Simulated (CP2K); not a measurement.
# A workflow on SnH2SF2 (SMILES [F][SnH]([F])[SH]), part 2 of 2

CP2K 2026.2. The steps go on from the part before.

## Step 3: Molecular dynamics at MNDO (NVE dynamics) (run 2)

Input file molecule.xyz:

```xyz
6

F      6.389776     3.905048     6.485786
Sn     6.431673     5.677554     5.807519
F      7.137857     5.266694     4.093904
S      4.289077     6.454605     5.584178
H      7.515154     6.523934     6.626841
H      3.738252     5.523703     4.862231
```

Input file molecule.inp:

```
&GLOBAL
   PROJECT molecule
   RUN_TYPE MD
   PRINT_LEVEL LOW
   SEED 6946
&END GLOBAL

# ionic moves
&MOTION
   &MD
      ENSEMBLE NVE
      STEPS 80
      TIMESTEP 1
      TEMPERATURE 100
   &END MD
   &PRINT
      &TRAJECTORY
         &EACH
            MD 1
         &END EACH
      &END TRAJECTORY
      &FORCES ON
         &EACH
            MD 1
         &END EACH
      &END FORCES
      &RESTART OFF
      &END RESTART
      &RESTART_HISTORY OFF
      &END RESTART_HISTORY
   &END PRINT
&END MOTION

&FORCE_EVAL
   METHOD QUICKSTEP
   &DFT
      CHARGE 0
      MULTIPLICITY 1
      &QS
         METHOD MNDO
         EPS_DEFAULT 1.0E-10
         &SE
            &COULOMB
               CUTOFF [angstrom] 50
               RC_RANGE [angstrom] 0
            &END COULOMB
            &EXCHANGE
               CUTOFF [angstrom] 50
               RC_RANGE [angstrom] 0
            &END EXCHANGE
         &END SE
      &END QS
      # cluster boundary conditions
      &POISSON
         PERIODIC NONE
         POISSON_SOLVER ANALYTIC
      &END POISSON
      &SCF
         SCF_GUESS ATOMIC
         EPS_SCF 1.0E-06
         MAX_SCF 100
         &DIAGONALIZATION
            ALGORITHM STANDARD
         &END DIAGONALIZATION
         &MIXING
            METHOD DIRECT_P_MIXING
            ALPHA 0.4
         &END MIXING
      &END SCF
      &PRINT
         &MOMENTS
            PERIODIC F
            REFERENCE COM
            MAX_MOMENT 1
         &END MOMENTS
         &MULLIKEN OFF
         &END MULLIKEN
         &HIRSHFELD OFF
         &END HIRSHFELD
      &END PRINT
   &END DFT
   # structure
   &SUBSYS
      # box in angstrom
      &CELL
         ABC [angstrom] 11.8 10.6 10.5
         PERIODIC NONE
      &END CELL
      &TOPOLOGY
         COORD_FILE_NAME molecule.xyz
         COORD_FILE_FORMAT XYZ
         &CENTER_COORDINATES
         &END CENTER_COORDINATES
      &END TOPOLOGY
   &END SUBSYS
&END FORCE_EVAL
```

Started as:

```bash
$ OMP_NUM_THREADS=1 cp2k.psmp -i molecule.inp > molecule.out 2>&1
```

Output:

```text
CP2K| version string:                                       CP2K version 2026.2
 CP2K| Input file name                                              molecule.inp

 GLOBAL| Basis set file name                                           BASIS_SET
 GLOBAL| Potential file name                                           POTENTIAL
 GLOBAL| Coordinate file name                                       molecule.xyz
 GLOBAL| Method name                                                        CP2K
 GLOBAL| Project name                                                   molecule
 GLOBAL| Run type                                                             MD
 GLOBAL| FFT library                                                       FFTW3
 GLOBAL| Diagonalization library                                       ScaLAPACK
 GLOBAL| Global print level                                                  LOW
 GLOBAL| Total number of message passing processes                             1
 GLOBAL| Number of threads for this process                                    1
 GLOBAL| CPU model name                                                  UNKNOWN

 GENERATE|  Preliminary Number of Bonds generated:                             0
 GENERATE|  Achieved consistency in connectivity generation.

                                   2008 - 2015

 SEMIEMPIRICAL|                             Coulomb Integral cutoff/taper values
 SEMIEMPIRICAL| Cutoff [a.u.]                                             94.486
 SEMIEMPIRICAL| Taper  [a.u.]                                             94.486
 SEMIEMPIRICAL| Range  [a.u.]                                              0.000

 SEMIEMPIRICAL|                            Exchange Integral cutoff/taper values
 SEMIEMPIRICAL| Cutoff [a.u.]                                             94.486
 SEMIEMPIRICAL| Taper  [a.u.]                                             94.486
 SEMIEMPIRICAL| Range  [a.u.]                                              0.000

 TOTAL NUMBERS AND MAXIMUM NUMBERS

  Total number of            - Atomic kinds:                                   4
                             - Atoms:                                          6
                             - Shell sets:                                    10
                             - Shells:                                        10
                             - Primitive Cartesian functions:                 60
                             - Cartesian basis functions:                     18
                             - Spherical basis functions:                     18

  Maximum angular momentum of the orbital basis functions:                     1

 SCF PARAMETERS         Density guess:                                    ATOMIC
                        --------------------------------------------------------
                        max_scf:                                             100
                        max_scf_history:                                       0
                        max_diis:                                              4
                        --------------------------------------------------------
                        eps_scf:                                        1.00E-06
                        eps_scf_history:                                0.00E+00
                        eps_diis:                                       1.00E-01
                        eps_eigval:                                     1.00E-05
                        --------------------------------------------------------
                        level_shift [a.u.]:                             0.000000
                        --------------------------------------------------------
                        Mixing method:                           DIRECT_P_MIXING
                        --------------------------------------------------------
                        No outer SCF

 MD_PAR| Molecular dynamics protocol (MD input parameters)
 MD_PAR| Ensemble type                                                       NVE
 MD_PAR| Number of time steps                                                 80
 MD_PAR| Time step [fs]                                                 1.000000
 MD_PAR| Temperature [K]                                              100.000000
 MD_PAR| Temperature tolerance [K]                                      0.000000
 MD_PAR| Print MD information every                                    1 step(s)
 MD_PAR| File type   Print frequency [steps]                          File names
 MD_PAR| Coordinates          1                               molecule-pos-1.xyz
 MD_PAR| Velocities           1                               molecule-vel-1.xyz
 MD_PAR| Energies             1                                  molecule-1.ener
 MD_PAR| Dump                20                               molecule-1.restart

 ROT| Rotational analysis information
 ROT| Principal axes and moments of inertia [a.u.]
 ROT|                           1                   2                   3
 ROT| Eigenvalues      7.11063807015E+05   1.40645303627E+06   1.70144646262E+06
 ROT|      x              0.860735040227      0.260613507914      0.437282277275
 ROT|      y             -0.508545529710      0.478575551700      0.715784105389
 ROT|      z             -0.022729600480     -0.838478408075      0.544460581176
 ROT| Number of rotovibrational vectors                                        6

[... 60 lines left out ...]
 SE_DIPOLE| Dipole type                                             non-periodic
[... 57 lines left out ...]
 SE_DIPOLE| Moment [a.u.]           0.45008813      -1.03224778      -0.43099564
[... 59 lines left out ...]
 SE_DIPOLE| Moment [Debye]          1.11868090      -2.61955207      -1.08160571
[... 58 lines left out ...]
 SE_DIPOLE| Derivative [a.u.]      -0.00003653      -0.00001323      -0.00001181
[... 91 lines left out ...]
  Step     Update method      Time    Convergence         Total energy    Change
[... 68 lines left out ...]
  *** SCF run converged in     8 steps ***
[... 64 lines left out ...]
  Total energy [eV]:                                        -1310.55492590632184
[... 61 lines left out ...]
  Heat of formation [kcal/mol]:                               -66.07434969234562
[... 60 lines left out ...]
 SE_DIPOLE| Dipole type                                             non-periodic
[... 58 lines left out ...]
 SE_DIPOLE| Moment [a.u.]           0.32903456      -1.04543625      -0.40643116
[... 59 lines left out ...]
 SE_DIPOLE| Moment [Debye]          0.82180828      -2.66772413      -1.02267739
[... 58 lines left out ...]
 SE_DIPOLE| Derivative [a.u.]      -0.00003484      -0.00003953      -0.00000048
[... 91 lines left out ...]
  Step     Update method      Time    Convergence         Total energy    Change
[... 67 lines left out ...]
  *** SCF run converged in     7 steps ***
[... 64 lines left out ...]
  Total energy [eV]:                                        -1310.54930833307890
[... 61 lines left out ...]
  Heat of formation [kcal/mol]:                               -66.11384176939758
[... 59 lines left out ...]
 SE_DIPOLE| Dipole type                                             non-periodic
[... 59 lines left out ...]
 SE_DIPOLE| Moment [a.u.]           0.33033832      -1.09539016      -0.35938453
[... 59 lines left out ...]
 SE_DIPOLE| Moment [Debye]          0.85438442      -2.80636867      -0.89974705
[... 58 lines left out ...]
 SE_DIPOLE| Derivative [a.u.]      -0.00003681      -0.00005764       0.00001962
[... 77 lines left out ...]
 SE_DIPOLE| Dipole type                                             non-periodic
[... 59 lines left out ...]
 SE_DIPOLE| Moment [a.u.]           0.29515753      -1.20516890      -0.29193529
[... 59 lines left out ...]
 SE_DIPOLE| Moment [Debye]          0.72344536      -3.05684490      -0.74398120
[... 58 lines left out ...]
 SE_DIPOLE| Derivative [a.u.]      -0.00002049       0.00000224      -0.00001090
[... 90 lines left out ...]
  Step     Update method      Time    Convergence         Total energy    Change
[... 67 lines left out ...]
  *** SCF run converged in     7 steps ***
[... 65 lines left out ...]
  Total energy [eV]:                                        -1310.53196047393658
[... 61 lines left out ...]
  Heat of formation [kcal/mol]:                               -65.72363775349825
[... 59 lines left out ...]
 SE_DIPOLE| Dipole type                                             non-periodic
[... 59 lines left out ...]
 SE_DIPOLE| Moment [a.u.]           0.26287931      -1.18636528      -0.27871703
[... 58 lines left out ...]
 SE_DIPOLE| Moment [Debye]          0.68460503      -3.01423343      -0.69760317
[... 59 lines left out ...]
 SE_DIPOLE| Derivative [a.u.]       0.00000076      -0.00000882       0.00002517
[... 91 lines left out ...]
  Step     Update method      Time    Convergence         Total energy    Change
[... 68 lines left out ...]
  *** SCF run converged in     7 steps ***
[... 64 lines left out ...]
  Total energy [eV]:                                        -1310.54458856240399
[... 61 lines left out ...]
  Heat of formation [kcal/mol]:                               -65.90992980954275
[... 60 lines left out ...]
 SE_DIPOLE| Dipole type                                             non-periodic
[... 59 lines left out ...]
 SE_DIPOLE| Moment [a.u.]           0.29266539      -1.19730862      -0.27646157
[... 58 lines left out ...]
 SE_DIPOLE| Moment [Debye]          0.76510738      -3.04738983      -0.70157652
[... 58 lines left out ...]
 SE_DIPOLE| Derivative [a.u.]       0.00000059       0.00000928       0.00003523
[... 90 lines left out ...]
  Step     Update method      Time    Convergence         Total energy    Change
[... 7 lines left out ...]
     7 DIIS/Diag.  0.41E-06    0.0     0.00000052       -48.1617119490 -1.75E-11

  *** SCF run converged in     7 steps ***

  Core-core repulsion energy [eV]:                           1332.62015492806313
  Core Hamiltonian energy [eV]:                             -2219.33524139549218
  Two-electron integral energy [eV]:                         -847.66348912930482
  Electronic energy [eV]:                                   -2643.16698596014430

  Total energy [eV]:                                        -1310.54683103208140

  Atomic reference energy [eV]:                              1307.68387885989546
  Heat of formation [kcal/mol]:                               -66.02125073798690

 SE_DIPOLE| Dipole type                                             non-periodic
 SE_DIPOLE| Moment [a.u.]           0.33640522      -1.20059579      -0.27093464
 SE_DIPOLE| Moment [Debye]          0.85505669      -3.05160983      -0.68864710
 SE_DIPOLE| Derivative [a.u.]       0.00000779       0.00002249       0.00003876

 ENERGY| Total FORCE_EVAL ( QS ) energy [hartree]            -48.161711948962008

 MD| ***************************************************************************
 MD| Step number                                                              79
 MD| Time [fs]                                                         79.000000
 MD| Conserved quantity [hartree]                            -0.481606989025E+02
 MD| ---------------------------------------------------------------------------
 MD|                                          Instantaneous             Averages
 MD| CPU time per MD step [s]                      0.012681             0.013687
 MD| Energy drift per atom [K]           0.114580747348E+01   0.741878263597E+00
 MD| Potential energy [hartree]         -0.481617119490E+02  -0.481616477606E+02
 MD| Kinetic energy [hartree]            0.101304649625E-02   0.941275221667E-03
 MD| Temperature [K]                              53.315733            49.538475
 MD| ***************************************************************************
 MD| Estimated peak process memory after this step [MiB]                     140

 --------------------------
 MD STEP:           80 / 80
 --------------------------

 Extrapolation method: ASPC

 Number of electrons:                                                         26
 Number of occupied orbitals:                                                 13
 Number of molecular orbitals:                                                13

 Number of orbital functions:                                                 18
 Number of independent orbital functions:                                     18

 SCF WAVEFUNCTION OPTIMIZATION

  Step     Update method      Time    Convergence         Total energy    Change
  ------------------------------------------------------------------------------
     1 P_Mix/Diag. 0.40E+00    0.0     0.00041305       -48.1617498576 -4.82E+01
     2 P_Mix/Diag. 0.40E+00    0.0     0.00029968       -48.1617499619 -1.04E-07
     3 DIIS/Diag.  0.42E-04    0.0     0.00034122       -48.1617500400 -7.81E-08
     4 DIIS/Diag.  0.80E-05    0.0     0.00001456       -48.1617502041 -1.64E-07
     5 DIIS/Diag.  0.13E-04    0.0     0.00003465       -48.1617502035  5.88E-10
     6 DIIS/Diag.  0.16E-05    0.0     0.00000532       -48.1617502044 -9.68E-10
     7 DIIS/Diag.  0.46E-06    0.0     0.00000058       -48.1617502045 -2.14E-11

  *** SCF run converged in     7 steps ***

  Core-core repulsion energy [eV]:                           1332.96525403916485
  Core Hamiltonian energy [eV]:                             -2219.26824962924320
  Two-electron integral energy [eV]:                         -848.48975285406277
  Electronic energy [eV]:                                   -2643.51312605627481

  Total energy [eV]:                                        -1310.54787201710997

  Atomic reference energy [eV]:                              1307.68387885989546
  Heat of formation [kcal/mol]:                               -66.04525642493002

 SE_DIPOLE| Dipole type                                             non-periodic
 SE_DIPOLE| Moment [a.u.]           0.34840380      -1.20002275      -0.26972036
 SE_DIPOLE| Moment [Debye]          0.88555404      -3.05015329      -0.68556071
 SE_DIPOLE| Derivative [a.u.]       0.00000974       0.00002641       0.00003618

 ENERGY| Total FORCE_EVAL ( QS ) energy [hartree]            -48.161750204459736

 MD| ***************************************************************************
 MD| Step number                                                              80
 MD| Time [fs]                                                         80.000000
 MD| Conserved quantity [hartree]                            -0.481606983314E+02
 MD| ---------------------------------------------------------------------------
 MD|                                          Instantaneous             Averages
 MD| CPU time per MD step [s]                      0.012649             0.013674
 MD| Energy drift per atom [K]           0.117586391831E+01   0.747303084281E+00
 MD| Potential energy [hartree]         -0.481617502045E+02  -0.481616490411E+02
 MD| Kinetic energy [hartree]            0.105187309324E-02   0.942657695062E-03
 MD| Temperature [K]                              55.359143            49.611234
 MD| ***************************************************************************
 MD| Estimated peak process memory after this step [MiB]                     140

 MEMORY| Estimated peak process memory [MiB]                                 140

 -------------------------------------------------------------------------------
 -                                                                             -
 -                                T I M I N G                                  -
 -                                                                             -
 -------------------------------------------------------------------------------
 SUBROUTINE                       CALLS  ASD         SELF TIME        TOTAL TIME
                                MAXIMUM       AVERAGE  MAXIMUM  AVERAGE  MAXIMUM
 CP2K                                 1  1.0    0.002    0.002    1.105    1.105
 qs_mol_dyn_low                       1  2.0    0.006    0.006    1.098    1.098
 qs_forces                           81  4.0    0.005    0.005    0.911    0.911
 velocity_verlet                     80  3.0    0.010    0.010    0.901    0.901
 qs_energies                         81  5.0    0.003    0.003    0.821    0.821
 scf_env_do_scf                      81  6.0    0.002    0.002    0.693    0.693
 scf_env_do_scf_inner_loop          620  7.0    0.025    0.025    0.691    0.691
 qs_scf_new_mos                     620  8.0    0.004    0.004    0.443    0.443
 calculate_dm_sparse                700  9.0    0.001    0.001    0.290    0.290
 cp_dbcsr_plus_fm_fm_t              700 10.0    0.004    0.004    0.288    0.288
 dbcsr_multiply_generic             700 11.0    0.017    0.017    0.231    0.231
 rebuild_ks_matrix                  701  8.6    0.001    0.001    0.184    0.184
 build_se_fock_matrix               701  9.6    0.005    0.005    0.183    0.183
 md_write_output                     81  4.0    0.152    0.152    0.168    0.168
 md_output                           80  3.0    0.000    0.000    0.167    0.167
 -------------------------------------------------------------------------------

 -------------------------------------------------------------------------------
```

Run time: 1.4 s. Hardware: 1 thread of Arm Neoverse V1, shared host.

Step by step:

| step | potential energy change (eV) | largest force (eV/Å) | temperature (K) |
| --- | --- | --- | --- |
| 0 | 0.0000 | 0.0130 | 100 |
| 4 | 0.0117 | 0.6136 | 78 |
| 8 | 0.0224 | 0.7044 | 58 |
| 12 | 0.0267 | 0.5755 | 49 |
| 16 | 0.0223 | 0.4251 | 57 |
| 20 | 0.0235 | 0.6447 | 56 |
| 24 | 0.0190 | 0.7763 | 64 |
| 28 | 0.0184 | 0.6297 | 65 |
| 32 | 0.0245 | 0.7672 | 53 |
| 36 | 0.0373 | 0.8456 | 29 |
| 40 | 0.0318 | 0.6692 | 39 |
| 44 | 0.0265 | 0.4437 | 49 |
| 48 | 0.0265 | 0.6196 | 49 |
| 52 | 0.0322 | 0.7677 | 39 |
| 56 | 0.0293 | 0.6221 | 44 |
| 60 | 0.0329 | 0.7336 | 37 |
| 64 | 0.0376 | 0.8010 | 28 |
| 68 | 0.0389 | 0.8433 | 26 |
| 72 | 0.0270 | 0.5852 | 48 |
| 76 | 0.0243 | 0.4796 | 53 |
| 80 | 0.0237 | 0.6842 | 55 |

## Step 4: Results

This closing draws on all 2 parts.

| quantity | value |
| --- | --- |
| run 1, MNDO: total energy at the end | -48.16262 Eh |
| run 1, MNDO: dipole moment | 3.08 D |
| run 1, MNDO: heat of formation | -66.6 kcal/mol |
| run 2, MNDO: potential energy of the last frame | -48.16175 Eh |

What this shows: The optimisation (run 1, MNDO) took 31 steps. The run spans only 80 fs, so it is not equilibrated: the temperature averages 42 K over its second half, against 100 K at the start, as kinetic energy flows into the vibrations of a start near a minimum.
